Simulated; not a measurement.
# HF/STO-3G run of C4H10S (isopropyl methyl sulfide)

Aim: the electronic atomisation energy of C4H10S (isopropyl methyl sulfide) at HF/STO-3G, from 4 runs. 

The results are computed with an electronic-structure code.

51 further runs of the same task are left out: 51 set aside as unsound or not needed.

## 1. The system as given

The species is C4H10S (15 atoms), meant as a singlet with charge 0. As SMILES, `CSC(C)C`. The shape is that of a PBE0-D4/def2-TZVP optimisation. This is one conformer, not always the lowest.

Bond lengths: C1–S2 1.797 Å, S2–C3 1.819 Å, C3–C4 1.519 Å, C3–C5 1.519 Å, C1–H6 1.091 Å, C1–H7 1.091 Å, C1–H8 1.091 Å, C3–H9 1.095 Å, C4–H10 1.094 Å, C4–H11 1.093 Å, C4–H12 1.091 Å, C5–H13 1.091 Å, C5–H14 1.094 Å, C5–H15 1.093 Å. Some angles: C1–S2–C3 102.5°, S2–C3–C4 112.7°, S2–C3–C5 112.7°, C4–C3–C5 112.2°, S2–C1–H6 112.1°, S2–C1–H7 112.1°, S2–C1–H8 105.9°, S2–C3–H9 101.2°, C4–C3–H9 108.6°, C5–C3–H9 108.6°.

## 2. The energy at HF/STO-3G

Input file in.yaml:

```yaml
crystal:
  periodic: [false, false, false]
  atoms:
    - {symbol: C, position_ang: [-1.869160, -0.791070, 0.409210]}
    - {symbol: S, position_ang: [-0.428270, -0.731540, 1.481200]}
    - {symbol: C, position_ang: [0.807260, 0.100050, 0.436330]}
    - {symbol: C, position_ang: [1.177310, -0.710950, -0.793200]}
    - {symbol: C, position_ang: [0.417530, 1.526010, 0.088350]}
    - {symbol: H, position_ang: [-2.222190, 0.205440, 0.140690]}
    - {symbol: H, position_ang: [-1.685860, -1.376850, -0.492490]}
    - {symbol: H, position_ang: [-2.650760, -1.286910, 0.985970]}
    - {symbol: H, position_ang: [1.670670, 0.127880, 1.109990]}
    - {symbol: H, position_ang: [2.003000, -0.232500, -1.328500]}
    - {symbol: H, position_ang: [0.337080, -0.779420, -1.488800]}
    - {symbol: H, position_ang: [1.479560, -1.723430, -0.522520]}
    - {symbol: H, position_ang: [0.178340, 2.100250, 0.984340]}
    - {symbol: H, position_ang: [1.237250, 2.025520, -0.436770]}
    - {symbol: H, position_ang: [-0.451740, 1.547510, -0.573800]}
basis:
  gaussian:
    orbitals: STO-3G
hamiltonian:
  xc: hf
output:
  orbitals: {seedname: orbitals}
accuracy: high
```

Run with:

```sh
$ dft run in.yaml --threads 1 --pin off --max-ram 3480MiB --events-out events.jsonl --progress --plain --runs-dir runs
```

What it wrote:

```text
Warning: RAYON_NUM_THREADS=1 ignored (pool sized by the plan → 1); use --threads N
Functional definition: HF
  name "HF"
  exchange = exact_x
  correlation = 0
872 factors; integrals over basis functions are off by at most 6.4e-9 eV
mean field evaluation 1: about -14927.3682 eV, gradient 1.9e1 eV
mean field evaluation 2: about -14927.6789 eV, gradient 1.9e1 eV
mean field evaluation 4: about -14929.1891 eV, gradient 1.3e0 eV
mean field evaluation 8: about -14929.1955 eV, gradient 1.8e-6 eV
mean field -14929.19552317 eV, -548.6378161045 hartree, gradient 9.3e-8 eV, S^2 0.000000; 0 other end points of the search recorded, 0 dependent functions left out
reference -14929.19552317 eV, -548.6378161045 hartree; 25, 25 occupied and 14, 14 virtual orbitals, 872 factors
Total energy: -14929.19552317 eV, -548.6378161045 hartree
```

Wall time 0.52 s (1 thread of Arm Neoverse V2, shared host).

## 3. The C atom, same level

Input file in.yaml:

```yaml
crystal:
  periodic: [false, false, false]
  atoms:
    - {symbol: C, position_ang: [0.000000, 0.000000, 0.000000]}
basis:
  gaussian:
    orbitals: STO-3G
magnetization:
  spin_polarized: true
  initial_magnetization: 2
hamiltonian:
  xc: hf
accuracy: high
```

Run the same way, it converges to -37.19839 Eh (log not shown).

## 4. The H atom at the same level

Input file in.yaml:

```yaml
crystal:
  periodic: [false, false, false]
  atoms:
    - {symbol: H, position_ang: [0.000000, 0.000000, 0.000000]}
basis:
  gaussian: {orbitals: STO-3G}
magnetization: {spin_polarized: true, initial_magnetization: 1}
hamiltonian: {xc: hf}
accuracy: high
```

Run the same way, it converges to -0.46658 Eh (log not shown).

## 5. The S atom

Input file job.yaml:

```yaml
crystal:
  periodic: [false, false, false]
  atoms:
    - {symbol: S, position_ang: [0.000000, 0.000000, 0.000000]}
basis:
  gaussian:
    orbitals: STO-3G
total_charge: 0
magnetization:
  spin_polarized: true
  initial_magnetization: 2
hamiltonian:
  xc: hf
accuracy: high
```

Run with:

```sh
$ dft run job.yaml --threads 1 --pin off --max-ram 3480MiB --events-out events.jsonl --progress --plain --runs-dir runs
```

What it wrote:

```text
Warning: RAYON_NUM_THREADS=1 ignored (pool sized by the plan → 1); use --threads N
[... 4 set-up lines as earlier in the session ...]
42 factors; integrals over basis functions are off by at most 2.4e-9 eV
mean field evaluation 1: about -10697.6155 eV, gradient 9.4e-1 eV
mean field evaluation 2: about -10697.6169 eV, gradient 9.4e-1 eV
mean field evaluation 4: about -10697.6182 eV, gradient 5.4e-6 eV
mean field evaluation 8: about -10697.6182 eV, gradient 1.5e-3 eV
mean field -10697.61824501 eV, -393.1302193981 hartree, gradient 1.5e-9 eV, S^2 2.000000; 0 other end points of the search recorded, 0 dependent functions left out
reference -10697.61824501 eV, -393.1302193981 hartree; 9, 7 occupied and 0, 2 virtual orbitals, 42 factors
Total energy: -10697.61824501 eV, -393.1302193981 hartree
```

Run time: 0.04 s. Hardware: 1 thread of Arm Neoverse V2, shared host.

## 6. Results

Level: HF/STO-3G.

| quantity | value |
| --- | --- |
| molecule: total energy | -548.63782 Eh |
| molecule: HOMO energy | -6.56 eV |
| molecule: LUMO energy | 12.32 eV |
| molecule: HOMO–LUMO gap | 18.88 eV |
| C atom: total energy | -37.19839 Eh |
| C atom: ⟨S²⟩ | 2.000 |
| H atom: total energy | -0.46658 Eh |
| H atom: ⟨S²⟩ | 0.750 |
| S atom: total energy | -393.13022 Eh |
| S atom: ⟨S²⟩ | 2.000 |
| electronic atomisation energy | 55.735 eV |

In words: Taking the molecule apart into free atoms costs 55.73 eV (1285 kcal/mol), before zero-point energy and without spin-orbit coupling. Hartree–Fock lacks the correlation of the bonding pairs, which as a rule makes this value much too low; in minimal bases other errors can mask that. In a minimal basis such a difference can be off by several eV, whatever the method.
